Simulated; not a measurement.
# TaF: one candidate structure

Aim: relax TaF from this start, CoSn type (P6/mmm, No. 191), and see where it ends.

Program: an electronic-structure code. Level of theory: DFT PBE, scalar-relativistic, plane waves, PAW. These are calculated values, not measurements.

3 further runs of the same task are left out: 3 set aside as unsound or not needed.

### 1 The structure to begin with

It takes space group P6/mmm (No. 191, hexagonal). Conventional cell: a = 4.818 Å, b = 4.818 Å, c = 3.887 Å, α = 90.00°, β = 90.00°, γ = 120.00°. Ta (site symmetry mmm) has 6 F at 2.39 to 2.41 Å and 4 Ta at 2.41 Å as nearest neighbours. Around F (site symmetry 6/mmm) lie 6 Ta at 2.41 Å. F (site symmetry -6m2) is surrounded by 6 Ta at 2.39 Å.

Structure file:

```
Ta F
1.0
     4.81765    0.00000    0.00000
    -2.40883    4.17221    0.00000
     0.00000    0.00000    3.88697
Ta F
3 3
Cartesian
  2.4088 0.0000 0.0000
  1.2044 2.0861 0.0000
  -1.2044 2.0861 0.0000
  0.0000 0.0000 0.0000
  0.0000 2.7815 1.9435
  2.4088 1.3907 1.9435
```

### 2 A first look at the start

Contents of input.yaml:

```yaml
crystal:
  lattice:
    - [4.8176528621, 0.0, 0.0]
    - [-2.4088264311, 4.1722097652, 0.0]
    - [0.0, 0.0, 3.8869699228]
  atoms:
    - { symbol: Ta, position: [0.5, 0.0, 0.0] }
    - { symbol: Ta, position: [0.5, 0.5, 0.0] }
    - { symbol: Ta, position: [0.0, 0.5, 0.0] }
    - { symbol: F, position: [0.0, 0.0, 0.0] }
    - { symbol: F, position: [0.3333333333, 0.6666666667, 0.5] }
    - { symbol: F, position: [0.6666666667, 0.3333333333, 0.5] }
basis:
  ecutwfc: 420
kpoints:
  mp_grid: { grid: [6, 6, 6] }
hamiltonian:
  xc: pbe
scf:
  occupations: { method: gaussian, width: 0.1 }
  lower_state_search: "off"
output:
  forces: true
  stress: true
  eigenvalues: true
```

The run is started by

```bash
$ dft run input.yaml --threads 1 --pin off --max-ram 2560MiB --backend cpu --events-out ev --progress --plain --runs-dir out
```

Output, shortened:

```text
Warning: RAYON_NUM_THREADS=1 ignored (pool sized by the plan → 1); use --threads N
[...]
Pseudopotentials: kind: paw
Pseudopotential: Ta, paw, valence charge 13, recommended cutoff 420 eV (normal), Ta.paw
Pseudopotential: F, paw, valence charge 7, recommended cutoff 420 eV (normal), F.paw
Functional definition: PBE
[...]
Crystal: 6 atoms, lattice volume = 78.129 Å³
Basis set: ecut = 420 eV, 1525 PW (Γ), exchange–correlation on 72×72×54 points (8 copies of the dense FFT grid, shifted against one another)
Bands: 36, of which v1, the nominal top of the filled ones, is band 30 counted from 1 (29 counted from 0)
Symmetry: 24 space group operations
Space group: P6/mmm (ITA 191), of the structure as read, at distance tolerance 4.3e-5 Å
k-points: 28 of 216
[...]
SCF iter   1: F=—  HF=-32210.037123 eV  |F-HF|=—  |Δ(HF+E_count)|=         —  Δρ=2.21e-2  dr2=2.67e-1  ethr=1.77e-3  ⟨swp⟩=6.1  Hψ=4111  notcnv=0  defer=1
[...]
SCF iter   7: F=-32209.986712 eV  HF=-32209.986712 eV  |F-HF|=3.23e-8  |Δ(HF+E_count)|=   1.20e-7  Δρ=8.24e-6  dr2=6.23e-8  ethr=1.67e-10  ⟨swp⟩=7.5  Hψ=5034  notcnv=0
[...]
SCF converged after 7 iterations
Free energy (F): -32209.986712 eV
[...]
E sigma→0 (E₀):  -32209.972371 eV
Entropy (-TS):   -0.028681 eV (-4.780 meV/atom)
Fermi energy:    16.421660 eV
[...]
--- Forces (eV/Å), atoms counted from 1 ---
  atom   1  Ta     0.00000000    -0.00000000     0.00000000
  atom   2  Ta     0.00000000     0.00000000     0.00000000
  atom   3  Ta     0.00000000     0.00000000     0.00000000
  atom   4  F      0.00000000    -0.00000000     0.00000000
  atom   5  F      0.00000000    -0.00000000    -0.00000000
  atom   6  F     -0.00000000     0.00000000     0.00000000
[...]
--- Stress (GPa, compression-positive) ---
       57.743643       0.000000       0.000000
        0.000000      57.743643      -0.000000
        0.000000      -0.000000      33.534599
  P = ⅓ Tr σ = 49.6740 GPa (496.740 kbar)
--- Band table (eV; the first three rows and the last of 28) ---
[...]
```

It took 4.6 s on 1 thread of Arm Neoverse V2, shared host; peak memory 0.35 GiB.

The probe gives pressure 49.7 GPa, largest force 0.00 eV/Å, gap on this mesh none (metal). Stress or forces are large, so a loose relaxation on a coarse mesh comes first.

### 3 Rough relaxation on the coarse mesh

Changes to input.yaml since step 2:

```diff
@@ -15,3 +15,3 @@
 kpoints:
-  mp_grid: { grid: [6, 6, 6] }
+  mp_grid: { grid: [6, 6, 4] }
 hamiltonian:
@@ -25 +25,6 @@
   eigenvalues: true
+relax:
+  adjacent_minimum: "off"
+  f_tol: 0.04
+  max_steps: 70
+  cell: { stress_tol: 0.4 }
```

The run is started by

```bash
$ dft run input.yaml --threads 1 --pin off --max-ram 2560MiB --backend cpu --events-out ev --progress --plain --runs-dir out
```

Output:

```text
Warning: RAYON_NUM_THREADS=1 ignored (pool sized by the plan → 1); use --threads N
Engine: dft, aarch64-unknown-linux-gnu
[... 4 set-up lines as earlier in the session ...]
  parameter kappa = 0.804
  parameter beta = 0.06672455060314922
  exchange = pbe_x(kappa = kappa, mu = beta*pi^2/3)
  correlation = pbe_c(beta = beta)
Crystal: 6 atoms, lattice volume = 78.129 Å³
Basis set: ecut = 420 eV, 1525 PW (Γ), exchange–correlation on 72×72×54 points (8 copies of the dense FFT grid, shifted against one another)
Bands: 36, of which v1, the nominal top of the filled ones, is band 30 counted from 1 (29 counted from 0)
[... 2 set-up lines as earlier in the session ...]
k-points: 21 of 144
Non-local potential: Ta, projectors of the file, l = 0: 3, l = 1: 2, l = 2: 2, l = 3: 1
Non-local potential: F, projectors of the file, l = 0: 2, l = 1: 2, l = 2: 1
PAW form: soft (Blöchl's): semilocal exchange-correlation on the pseudo side does not see the compensation charge
PAW one-centre angular grid: Ta, 590 points (default); XC on 64 Gauss nodes
PAW one-centre angular grid: F, 110 points (default); XC on 64 Gauss nodes
Initial density: superposition of atomic densities (neutral atoms: chi_scale 0, normalization atom), corrected by the library's trained network
Initial wavefunctions: pseudopotential atomic-orbital guess
Functional: x = pbe(κ = 0.804, μ = 0.2195149727645171), c = pbe(β = 0.06672455060314922)
SCF iter   1: F=—  HF=-32210.083950 eV  |F-HF|=—  |Δ(HF+E_count)|=         —  Δρ=2.30e-2  dr2=3.16e-1  ethr=1.77e-3  ⟨swp⟩=6.0  Hψ=3077  notcnv=0
preconditioner: auto → LDOS  [metal: Δε(μ)=0.098 eV  Ē_g=7.802 eV  σ=0.100 eV  W_gap=0.48  n_scr=26 (ndim 8)  ℏωp=23.0 eV  f_vac=0.050  D(μ)=3.63/eV (n_scr^D=26)  β→1.0]
SCF iter   2: F=—  HF=-32210.030972 eV  |F-HF|=—  |Δ(HF+E_count)|=   5.30e-2  Δρ=1.06e-2  dr2=5.12e-2  ethr=5.27e-4  ⟨swp⟩=2.1  Hψ=1344  notcnv=0  defer=15
SCF iter   3: F=—  HF=-32210.021771 eV  |F-HF|=—  |Δ(HF+E_count)|=   9.20e-3  Δρ=2.93e-3  dr2=6.55e-3  ethr=8.53e-5  ⟨swp⟩=2.0  Hψ=1210  notcnv=0  defer=15
SCF iter   4: F=—  HF=-32210.020924 eV  |F-HF|=—  |Δ(HF+E_count)|=   8.47e-4  Δρ=7.01e-4  dr2=6.15e-4  ethr=1.09e-5  ⟨swp⟩=2.0  Hψ=1047  notcnv=0  defer=15
SCF iter   5: F=—  HF=-32210.020856 eV  |F-HF|=—  |Δ(HF+E_count)|=   6.78e-5  Δρ=2.27e-4  dr2=3.51e-5  ethr=1.03e-6  ⟨swp⟩=2.0  Hψ=1003  notcnv=0  defer=14
SCF iter   6: F=—  HF=-32210.020855 eV  |F-HF|=—  |Δ(HF+E_count)|=   1.85e-6  Δρ=3.48e-5  dr2=7.29e-7  ethr=5.85e-8  ⟨swp⟩=2.1  Hψ=1088  notcnv=0  defer=12
SCF iter   7: F=-32210.020855 eV  HF=-32210.020855 eV  |F-HF|=4.33e-10  |Δ(HF+E_count)|=   2.83e-7  Δρ=7.79e-6  dr2=2.81e-8  ethr=1.67e-10  ⟨swp⟩=8.8  Hψ=3580  notcnv=0
SCF 1 converged in 7 iterations: F = -32210.020855 eV  dr2 = 2.81e-8
relax step   1: F+E_penalty+E_count = -32210.02085489 eV  Δ(F+E_penalty+E_count) = +0.000e0 eV  max|allowed force component| = 1.056e-16 eV/Å  Δτ_max = 0.0000 Å  P = +49.686 GPa  Ω = 78.129 Å³  (7 SCF iters, dr2 threshold 1.00e-7 eV, accepted)
Crystal: 6 atoms, lattice volume = 88.290 Å³
Basis set: ecut = 420 eV, 1723 PW (Γ), exchange–correlation on 72×72×54 points (8 copies of the dense FFT grid, shifted against one another)
Initial density: handed on by an earlier stage of this run
Initial wavefunctions: those handed on with the density
SCF iter   1: F=—  HF=-32212.870253 eV  |F-HF|=—  |Δ(HF+E_count)|=         —  Δρ=3.46e-2  dr2=2.09e0  ethr=3.10e-3  ⟨swp⟩=8.2  Hψ=3270  notcnv=0
preconditioner: auto → LDOS  [metal: Δε(μ)=0.014 eV  Ē_g=7.489 eV  σ=0.100 eV  W_gap=0.08  n_scr=26 (ndim 8)  ℏωp=21.6 eV  f_vac=0.074  D(μ)=4.19/eV (n_scr^D=32)  β→1.0]
SCF iter   2: F=—  HF=-32212.338395 eV  |F-HF|=—  |Δ(HF+E_count)|=   5.32e-1  Δρ=2.17e-2  dr2=3.32e-1  ethr=3.10e-3  ⟨swp⟩=3.5  Hψ=1392  notcnv=0  defer=11
SCF iter   3: F=—  HF=-32212.276396 eV  |F-HF|=—  |Δ(HF+E_count)|=   6.20e-2  Δρ=6.47e-3  dr2=5.84e-2  ethr=5.53e-4  ⟨swp⟩=3.0  Hψ=1556  notcnv=0  defer=13
SCF iter   4: F=—  HF=-32212.267388 eV  |F-HF|=—  |Δ(HF+E_count)|=   9.01e-3  Δρ=2.20e-3  dr2=4.27e-3  ethr=9.74e-5  ⟨swp⟩=2.0  Hψ=837  notcnv=0  defer=13
SCF iter   5: F=—  HF=-32212.267122 eV  |F-HF|=—  |Δ(HF+E_count)|=   2.66e-4  Δρ=6.34e-4  dr2=2.01e-4  ethr=7.11e-6  ⟨swp⟩=2.0  Hψ=1057  notcnv=0  defer=13
SCF iter   6: F=—  HF=-32212.267111 eV  |F-HF|=—  |Δ(HF+E_count)|=   1.02e-5  Δρ=1.43e-4  dr2=8.76e-6  ethr=3.34e-7  ⟨swp⟩=2.0  Hψ=1136  notcnv=0  defer=12
SCF iter   7: F=—  HF=-32212.267121 eV  |F-HF|=—  |Δ(HF+E_count)|=   9.54e-6  Δρ=3.13e-5  dr2=9.16e-7  ethr=1.46e-8  ⟨swp⟩=2.1  Hψ=1164  notcnv=0  defer=12
SCF iter   8: F=-32212.267121 eV  HF=-32212.267121 eV  |F-HF|=6.52e-9  |Δ(HF+E_count)|=   2.05e-7  Δρ=7.75e-6  dr2=4.12e-8  ethr=1.00e-9  ⟨swp⟩=9.1  Hψ=3212  notcnv=0
the search or the solves at the SCF's close seem to have found levels that the self-consistency loop had missed (the run counts 1). By its estimate they hold under 1e-12 electrons; where the run keeps them, the occupations were computed again with them
SCF 2 converged in 8 iterations: F = -32212.267121 eV  dr2 = 4.12e-8
relax step   2: F+E_penalty+E_count = -32212.26712125 eV  Δ(F+E_penalty+E_count) = -2.246e0 eV  max|allowed force component| = 1.519e-16 eV/Å  Δτ_max = 0.0000 Å  P = +21.143 GPa  Ω = 88.290 Å³  energy of the carried Pulay correction = -2.832e-2 eV  (8 SCF iters, dr2 threshold 6.00e-7 eV, accepted)
Crystal: 6 atoms, lattice volume = 98.107 Å³
Basis set: ecut = 420 eV, 1915 PW (Γ), exchange–correlation on 72×72×54 points (8 copies of the dense FFT grid, shifted against one another)
iter 1 solved again at ethr=2.62e-3 eV; its pass at ethr=3.10e-3 eV (dr2=1.57e0 eV) is discarded
SCF iter   1: F=—  HF=-32213.404071 eV  |F-HF|=—  |Δ(HF+E_count)|=         —  Δρ=2.88e-2  dr2=1.57e0  ethr=2.62e-3  ⟨swp⟩=1.0  Hψ=3667  notcnv=0
preconditioner: auto → LDOS  [metal: Δε(μ)=0.023 eV  Ē_g=6.764 eV  σ=0.100 eV  W_gap=0.13  n_scr=26 (ndim 8)  ℏωp=20.5 eV  f_vac=0.087  D(μ)=5.78/eV (n_scr^D=58)  β→1.0]
SCF iter   2: F=—  HF=-32212.981580 eV  |F-HF|=—  |Δ(HF+E_count)|=   4.22e-1  Δρ=1.30e-2  dr2=1.47e-1  ethr=2.62e-3  ⟨swp⟩=2.8  Hψ=1260  notcnv=0  defer=1
SCF iter   3: F=—  HF=-32212.979240 eV  |F-HF|=—  |Δ(HF+E_count)|=   2.34e-3  Δρ=8.45e-3  dr2=4.99e-2  ethr=2.45e-4  ⟨swp⟩=2.0  Hψ=1414  notcnv=0  defer=11
SCF iter   4: F=—  HF=-32212.971296 eV  |F-HF|=—  |Δ(HF+E_count)|=   7.94e-3  Δρ=1.99e-3  dr2=2.73e-3  ethr=8.31e-5  ⟨swp⟩=2.0  Hψ=1188  notcnv=0  defer=11
SCF iter   5: F=—  HF=-32212.971314 eV  |F-HF|=—  |Δ(HF+E_count)|=   1.77e-5  Δρ=3.55e-4  dr2=8.44e-5  ethr=4.55e-6  ⟨swp⟩=2.0  Hψ=1109  notcnv=0  defer=11
SCF iter   6: F=—  HF=-32212.971170 eV  |F-HF|=—  |Δ(HF+E_count)|=   1.44e-4  Δρ=7.68e-5  dr2=3.04e-6  ethr=1.41e-7  ⟨swp⟩=2.0  Hψ=1006  notcnv=0  defer=11
SCF iter   7: F=-32212.971174 eV  HF=-32212.971174 eV  |F-HF|=1.79e-7  |Δ(HF+E_count)|=   3.57e-6  Δρ=1.94e-5  dr2=1.32e-7  ethr=1.00e-9  ⟨swp⟩=8.9  Hψ=3577  notcnv=0
the search or the solves at the SCF's close seem to have found levels that the self-consistency loop had missed (the run counts 1). By its estimate they hold under 1e-12 electrons; where the run keeps them, the occupations were computed again with them
SCF 3 converged in 7 iterations: F = -32212.971174 eV  dr2 = 1.32e-7
relax step   3: F+E_penalty+E_count = -32212.97117396 eV  Δ(F+E_penalty+E_count) = -7.041e-1 eV  max|allowed force component| = 3.238e-17 eV/Å  Δτ_max = 0.0000 Å  P = +3.642 GPa  Ω = 98.107 Å³  energy of the carried Pulay correction = -5.252e-2 eV  (7 SCF iters, dr2 threshold 6.00e-7 eV, accepted)
[... 12 lines left out ...]
relax step   4: F+E_penalty+E_count = -32212.99468365 eV  Δ(F+E_penalty+E_count) = -2.351e-2 eV  max|allowed force component| = 1.018e-16 eV/Å  Δτ_max = 0.0000 Å  P = +0.275 GPa  Ω = 100.329 Å³  energy of the carried Pulay correction = -5.765e-2 eV  (7 SCF iters, dr2 threshold 6.00e-7 eV, accepted)
[... 12 lines left out ...]
relax step   5: F+E_penalty+E_count = -32213.27373492 eV  Δ(F+E_penalty+E_count) = -2.791e-1 eV  max|allowed force component| = 9.175e-17 eV/Å  Δτ_max = 0.0000 Å  P = +4.181 GPa  Ω = 100.329 Å³  stress off target by 4.50e0 GPa  SCF on the basis re-selected at this cell (its energy is not comparable with the rows above)  (7 SCF iters)
[... 13 lines left out ...]
relax step   6: F+E_penalty+E_count = -32213.31436846 eV  Δ(F+E_penalty+E_count) = -4.063e-2 eV  max|allowed force component| = 5.474e-17 eV/Å  Δτ_max = 0.0000 Å  P = +1.118 GPa  Ω = 103.379 Å³  energy of the carried Pulay correction = -8.365e-3 eV  (7 SCF iters, dr2 threshold 6.00e-7 eV, accepted)
[... 11 lines left out ...]
relax step   7: F+E_penalty+E_count = -32213.31460734 eV  Δ(F+E_penalty+E_count) = -2.389e-4 eV  max|allowed force component| = 4.086e-17 eV/Å  Δτ_max = 0.0000 Å  P = +0.019 GPa  Ω = 104.705 Å³  energy of the carried Pulay correction = -1.269e-2 eV  (6 SCF iters, dr2 threshold 6.00e-7 eV, accepted)
iter 1 solved again at ethr=9.31e-8 eV; its pass at ethr=3.10e-3 eV (dr2=5.58e-5 eV) is discarded
SCF iter   1: F=—  HF=-32213.326855 eV  |F-HF|=—  |Δ(HF+E_count)|=         —  Δρ=5.00e-4  dr2=3.20e-5  ethr=9.31e-8  ⟨swp⟩=3.4  Hψ=4972  notcnv=0
preconditioner: auto → LDOS  [metal: Δε(μ)=0.036 eV  Ē_g=5.900 eV  σ=0.100 eV  W_gap=0.20  n_scr=26 (ndim 8)  ℏωp=19.9 eV  f_vac=0.088  D(μ)=6.50/eV (n_scr^D=70)  β→1.0]
SCF iter   2: F=—  HF=-32213.328410 eV  |F-HF|=—  |Δ(HF+E_count)|=   1.55e-3  Δρ=1.91e-4  dr2=1.88e-5  ethr=5.33e-8  ⟨swp⟩=2.0  Hψ=1138  notcnv=0
SCF iter   3: F=—  HF=-32213.328399 eV  |F-HF|=—  |Δ(HF+E_count)|=   1.11e-5  Δρ=2.63e-5  dr2=2.78e-7  ethr=3.13e-8  ⟨swp⟩=2.0  Hψ=1066  notcnv=0
SCF iter   4: F=—  HF=-32213.328404 eV  |F-HF|=—  |Δ(HF+E_count)|=   5.94e-6  Δρ=6.61e-6  dr2=3.99e-8  ethr=4.64e-10  ⟨swp⟩=2.0  Hψ=1129  notcnv=0
SCF iter   5: F=—  HF=-32213.328404 eV  |F-HF|=—  |Δ(HF+E_count)|=   1.45e-8  Δρ=3.09e-6  dr2=7.79e-9  ethr=6.65e-11  ⟨swp⟩=2.0  Hψ=1047  notcnv=0
SCF iter   6: F=-32213.328404 eV  HF=-32213.328404 eV  |F-HF|=2.58e-10  |Δ(HF+E_count)|=   1.75e-9  Δρ=7.02e-7  dr2=4.98e-10  ethr=6.40e-12  ⟨swp⟩=5.0  Hψ=2563  notcnv=0
SCF 8 converged in 6 iterations: F = -32213.328404 eV  dr2 = 4.98e-10
relax step   8: F+E_penalty+E_count = -32213.32840448 eV  Δ(F+E_penalty+E_count) = -1.380e-2 eV  max|allowed force component| = 4.626e-17 eV/Å  Δτ_max = 0.0000 Å  P = +0.096 GPa  Ω = 104.705 Å³  stress off target by 1.09e-1 GPa  SCF on the basis re-selected at this cell (its energy is not comparable with the rows above)  (6 SCF iters)
basis re-selected at this cell: Δ(F+E_penalty+E_count) = -1.380e-2 eV, ΔP = +0.077 GPa vs the last step (what re-selecting the basis moved, of the pressure what is left beyond the Pulay correction that the steps carried, after the strain that the cell walked since its last selection, with what the two solves' SCF thresholds leave and, on support functions, any second-order correction that the steps lacked; it is no measure of the basis error at this ecutwfc). This SCF's stress stands 1.09e-1 GPa from its target on what of the cell is left free (relax.cell.stress_tol is 4.00e-1 GPa) and its largest allowed force component is 4.63e-17 eV/Å (relax.f_tol is 4.00e-2 eV/Å): within both
SCF converged after 6 iterations
Free energy (F): -32213.328404 eV
Harris-Foulkes:  -32213.328404 eV  (|F-HF|=2.58e-10)
Internal energy: -32213.295903 eV  (E = F + TS)
E sigma→0 (E₀):  -32213.312154 eV
Entropy (-TS):   -0.032502 eV (-5.417 meV/atom)
Fermi energy:    11.005627 eV
--- Per-component energies (eV) ---
  E_band       = -662.590361
  E_kinetic    = 1714.097034
  E_local      = -4514.871827  (includes V_loc(G=0)·N_el)
  E_nonlocal   = 266.575293
  E_hartree    = 1658.325643
  E_xc         = -889.203655
  E_vxc        = -911.530927  (∫ρ·V_xc dr)
  E_paw        = -25789.043387  (= ΣΔE_a)
  E_vpaw       = -533.518399  (= ΣTr[D̂ρ^β])
  E_aug_tail   = 0.006573  (compensation charges beyond the density's cutoff)
  E_ewald      = -4659.181577
  E_smearing   = -0.032502  (= −TS)
  E_closure    = -0.000000  (closes the sum)
  Σ components = -32213.328404   (vs F -32213.328404, Δ=0.00e0)
--- Forces (eV/Å), atoms counted from 1 ---
  atom   1  Ta     0.00000000    -0.00000000    -0.00000000
  atom   2  Ta     0.00000000    -0.00000000     0.00000000
  atom   3  Ta    -0.00000000     0.00000000     0.00000000
  atom   4  F      0.00000000    -0.00000000     0.00000000
  atom   5  F      0.00000000    -0.00000000    -0.00000000
  atom   6  F     -0.00000000     0.00000000     0.00000000
  max |Σ_I F_I| component: 1.33e-28 eV/Å
--- Stress (GPa, compression-positive) ---
        0.108588      -0.000000      -0.000000
       -0.000000       0.108588      -0.000000
       -0.000000      -0.000000       0.069698
  P = ⅓ Tr σ = 0.0956 GPa (0.956 kbar)
--- Band table (eV; the first three rows and the last of 21) ---
  k-point 0: bands = ["-57.3693", "-57.1975", "-57.1975", "-24.8194", "-24.1945", "-24.1945", "-24.1778", "-23.9238", "-23.9238", "-23.2704", "-22.9272", "-22.9272", "-14.1316", "-13.8866", "-13.1307", "2.9162", "3.7442", "3.7442", "3.8280", "4.6733", "4.6733", "5.1038", "5.1038", "5.3783", "5.8512", "8.2417", "8.2417", "8.5960", "10.1788", "10.1788", "10.6699", "11.2593", "13.2275", "13.2275", "14.2706", "14.3666"]
  k-point 1: bands = ["-57.3692", "-57.1974", "-57.1974", "-24.8146", "-24.1939", "-24.1939", "-24.1932", "-23.9289", "-23.9289", "-23.2702", "-22.9269", "-22.9269", "-14.0716", "-13.9243", "-13.1294", "2.8633", "3.3858", "3.9752", "3.9752", "4.6290", "4.6290", "4.9982", "4.9982", "5.7172", "6.3991", "8.1699", "8.1699", "8.9521", "10.0496", "10.2807", "10.2807", "11.2542", "13.1082", "13.1082", "14.1837", "14.3709"]
  k-point 2: bands = ["-57.3691", "-57.1974", "-57.1974", "-24.8099", "-24.2086", "-24.1933", "-24.1933", "-23.9339", "-23.9339", "-23.2701", "-22.9266", "-22.9266", "-14.0111", "-13.9617", "-13.1282", "2.2841", "3.9826", "4.2304", "4.2304", "4.5574", "4.5574", "4.9310", "4.9310", "5.6397", "6.9503", "8.0723", "8.0723", "8.9151", "9.2661", "10.3442", "10.3442", "12.9704", "12.9704", "13.0498", "13.2924", "14.0997"]
  k-point 20: bands = ["-57.2838", "-57.2838", "-57.1973", "-24.1280", "-24.1280", "-24.0732", "-24.0732", "-24.0029", "-23.9346", "-23.5284", "-23.5284", "-23.1597", "-13.9848", "-13.9848", "-13.0697", "3.2319", "3.2319", "3.8622", "4.3433", "4.3433", "4.3899", "4.3899", "4.8645", "5.6440", "9.5005", "9.5306", "9.5306", "10.5894", "10.5894", "10.7658", "11.9714", "11.9714", "12.0462", "12.0462", "12.3382", "12.9691"]
--- Relaxed structure (6 steps of the walk, 6 accepted, 2 SCFs on fresh bases) ---
  F+E_penalty+E_count = -32213.32840448 eV   max|allowed force component| = 4.626e-17 eV/Å   (the final SCF, on the basis selected at the relaxed cell)
  cell:  # Å, volume = 104.7046 Å³
    - [5.3395299760377934, 3.1994670815727294e-11, -1.0646011883208585e-28]
    - [-2.6697649880466052, 4.624168603501247, -1.538691521652883e-17]
    - [1.751112545449866e-33, -1.4334963968118795e-17, 4.240617239229187]
  atoms:
    - { symbol: Ta, position: [0.5000000000000001, -3.891264854991683e-47, 8.602146300704776e-37] }
    - { symbol: Ta, position: [0.5000000000000001, 0.5000000000000001, 0.0] }
    - { symbol: Ta, position: [-2.8120655494975106e-36, 0.5000000000000001, 0.0] }
    - { symbol: F, position: [1.7427925857598372e-35, 4.0390795194358626e-35, -1.720429250588947e-37] }
    - { symbol: F, position: [0.3333333333333334, 0.6666666666666669, 0.5] }
    - { symbol: F, position: [0.6666666666666669, 0.3333333333333334, 0.5] }
```

Run time: 35 s. Hardware: 1 thread of Arm Neoverse V2, shared host; peak memory 0.38 GiB.

Relaxation path:

| step | energy from step 1 (eV/cell) | largest force component (eV/Å) | pressure (GPa) | volume (Å³) |
| --- | --- | --- | --- | --- |
| 1 | 0.0000 | 0.0000 | 49.69 | 78.13 |
| 2 | -2.2463 | 0.0000 | 21.14 | 88.29 |
| 3 | -2.9503 | 0.0000 | 3.64 | 98.11 |
| 4 | -2.9738 | 0.0000 | 0.27 | 100.33 |
| 5 | -3.2529 | 0.0000 | 4.18 | 100.33 |
| 6 | -3.2935 | 0.0000 | 1.12 | 103.38 |
| 7 | -3.2938 | 0.0000 | 0.02 | 104.70 |
| 8 | -3.3075 | 0.0000 | 0.10 | 104.70 |

Step 1 is the start. Steps 5, 8 each repeat the geometry before them on a plane-wave basis chosen anew, so the energy can jump there without any move.

|  | before | after | change |
| --- | --- | --- | --- |
| a (Å) | 4.818 | 5.340 | +10.8 % |
| b (Å) | 4.818 | 5.340 | +10.8 % |
| c (Å) | 3.887 | 4.241 | +9.1 % |
| volume (Å³/atom) | 13.02 | 17.45 | +34.0 % |
| shortest distance (Å) | 2.390 | 2.621 | +9.7 % |
| space group (0.01 Å) | P6/mmm | P6/mmm | same |


Forces and stress were held to the start's 24 operations: a distortion of lower symmetry was not tested.

(Part 1 of 2 ends here.)
